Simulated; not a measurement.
# Lr²⁺ in [Xe] 4f14 5d10 5f14 6s1.75 6p6 7s1 7p0.25: an all-electron calculation

Aim: the levels, the sizes of the orbitals and the parts of the energy of the lawrencium ion Lr2+.

Program: a radial shooting solver on a logarithmic mesh, Libxc functionals. Level of theory: scalar-relativistic Kohn-Sham, LDA (Slater exchange, Perdew-Wang correlation), spin-polarised, spherical densities, point nucleus; open shells are filled with parallel spins first. These are calculated values, not measurements, unless marked.

## (1) The system

- element: lawrencium (Z = 103)
- charge: +2
- electrons: 101
- configuration: [Xe] 4f14 5d10 5f14 6s1.75 6p6 7s1 7p0.25

In the logs a row gives level, spin channel, occupation and eigenvalue; Etot, Ekin, Encl (electron-nucleus), Eh (Hartree) and Exc are energies, all in hartree; err is the last residual, it the number of iterations.

## (2) The run

The run's settings:

```text
Z 103
configuration [Xe] 4f14 5d10 5f14 6s1.75 6p6 7s1 7p0.25
relativity scalar-relativistic
functional lda,pw
spin polarised
nucleus point
c 137.035999084
```

The program printed:

```text
1s      1   1.0000       -5668.85413177
2s      1   1.0000       -1109.74651362
2p      1   3.0000        -876.13333618
3s      1   1.0000        -290.32782840
3p      1   3.0000        -227.19694376
3d      1   5.0000        -182.48262947
4s      1   1.0000         -79.09492427
4p      1   3.0000         -58.61812815
4d      1   5.0000         -41.58825507
4f      1   7.0000         -24.68791649
5s      1   1.0000         -19.06218357
5p      1   3.0000         -12.42031848
5d      1   5.0000          -6.49554103
5f      1   7.0000          -1.12293469
6s      1   1.0000          -3.31011084
6p      1   3.0000          -1.77677733
7s      1   1.0000          -0.72846574
7p      1   0.2500          -0.46493602
1s      2   1.0000       -5668.85233123
2s      2   1.0000       -1109.74555629
2p      2   3.0000        -876.13246707
3s      2   1.0000        -290.32708416
3p      2   3.0000        -227.19622029
3d      2   5.0000        -182.48189965
4s      2   1.0000         -79.09378893
4p      2   3.0000         -58.61685470
4d      2   5.0000         -41.58689640
4f      2   7.0000         -24.68664992
5s      2   1.0000         -19.06017202
5p      2   3.0000         -12.41785951
5d      2   5.0000          -6.49182817
5f      2   7.0000          -1.11583036
6s      2   0.7500          -3.30091874
6p      2   3.0000          -1.76435400
7s      2   0.0000          -0.69058020
7p      2   0.0000          -0.43093976
Etot -37529.75290449212
Ekin 47006.609134994644
Encl -97622.51803061055
Eh 13650.582026717531
Exc -564.4260355937431
err 1.0006522405148964e-08
it 16
```

## (3) Shells

Radial moments (bohr):

```tsv
level	occupation	energy (eV)	<r>	outermost maximum (interpolated)	90 % within	nodes
1s up	1	-154257	0.01138	0.00646	0.0214	0
1s down	1	-154257	0.01138	0.00646	0.0214	0
2s up	1	-30198	0.04778	0.0400	0.0752	1
2s down	1	-30198	0.04778	0.0400	0.0752	1
2p up	3	-23841	0.04635	0.0357	0.0761	0
2p down	3	-23841	0.04635	0.0357	0.0761	0
3s up	1	-7900.2	0.1239	0.115	0.182	2
3s down	1	-7900.2	0.1239	0.115	0.182	2
3p up	3	-6182.3	0.1312	0.121	0.197	1
3p down	3	-6182.3	0.1312	0.121	0.197	1
3d up	5	-4965.6	0.1202	0.0992	0.186	0
3d down	5	-4965.6	0.1202	0.0992	0.186	0
4s up	1	-2152.3	0.2655	0.254	0.379	3
4s down	1	-2152.3	0.2655	0.254	0.379	3
4p up	3	-1595.1	0.2919	0.278	0.421	2
4p down	3	-1595.0	0.2919	0.278	0.421	2
4d up	5	-1131.7	0.3014	0.280	0.444	1
4d down	5	-1131.6	0.3014	0.280	0.444	1
4f up	7	-671.79	0.2898	0.238	0.443	0
4f down	7	-671.76	0.2898	0.238	0.443	0
5s up	1	-518.71	0.5339	0.513	0.752	4
5s down	1	-518.65	0.5339	0.513	0.752	4
5p up	3	-337.97	0.6102	0.579	0.866	3
5p down	3	-337.91	0.6102	0.579	0.866	3
5d up	5	-176.75	0.7020	0.643	1.02	2
5d down	5	-176.65	0.7018	0.643	1.02	2
6s up	1	-90.073	1.167	1.07	1.66	5
6s down	0.75	-89.823	1.166	1.07	1.66	5
6p up	3	-48.349	1.489	1.31	2.15	4
6p down	3	-48.011	1.484	1.31	2.14	4
5f up	7	-30.557	0.9829	0.763	1.56	1
5f down	7	-30.363	0.9798	0.763	1.55	1
7s up	1	-19.823	2.920	2.62	4.16	6
7s down	0	-18.792	2.921	2.60	4.18	6
7p up	0.25	-12.652	3.834	3.49	5.46	5
7p down	0	-11.726	3.933	3.53	5.63	5
```

The radial density on a logarithmic grid:

```tsv
r (bohr)	4πr²ρ (e/bohr)
0.000669	26.58
0.00109	46.21
0.00176	75.29
0.00287	112.9
0.00464	146.1
0.00749	154.4
0.0122	136.1
0.0197	149.7
0.0321	206.7
0.0519	178.3
0.0846	191.9
0.137	166.5
0.221	151.5
0.360	86.79
0.582	57.55
0.948	29.84
1.53	10.07
2.49	1.516
4.03	0.2649
```

Radial Coulomb (F) and exchange (G) integrals, eV:

```tsv
integral	shells	value
F0	7p, 7p	6.384
F2	7p, 7p	3.544
F0	7p, 7s	7.110
G1	7p, 7s	3.869
F0	7p, 5f	8.249
F2	7p, 5f	1.363
G2	7p, 5f	0.369
G4	7p, 5f	0.329
F0	7p, 6p	7.969
F2	7p, 6p	2.039
```

X-ray form factor f at sin θ/λ (1/Å): 0.05: 99.93, 0.15: 93.04, 0.25: 83.65, 0.4: 70.05, 0.6: 56.47, 1: 40.45, 1.5: 29.18.

## (4) What came out

```
                        quantity                   value
                    total energy     -37529.7529 hartree
exchange-correlation share of it                  1.50 %
                            −T/E                  1.2525
          highest occupied level       7p up, -12.652 eV
    most extended occupied level  7p up, <r> = 3.83 bohr
 radius at density 0.001 e/bohr³               4.20 bohr
    maxima of the radial density                       5
```

7 principal shells are occupied and 5 maxima appear in the radial density; where shells overlap, one shows as a shoulder or not at all. Relativity lifts −T/E to 1.253. This is not the tabulated ground configuration, so its levels and sizes aren't those of the ground state, and no measured value stands beside it.

Run time: the run behind this took 0.54 s on one thread (processor not recorded).
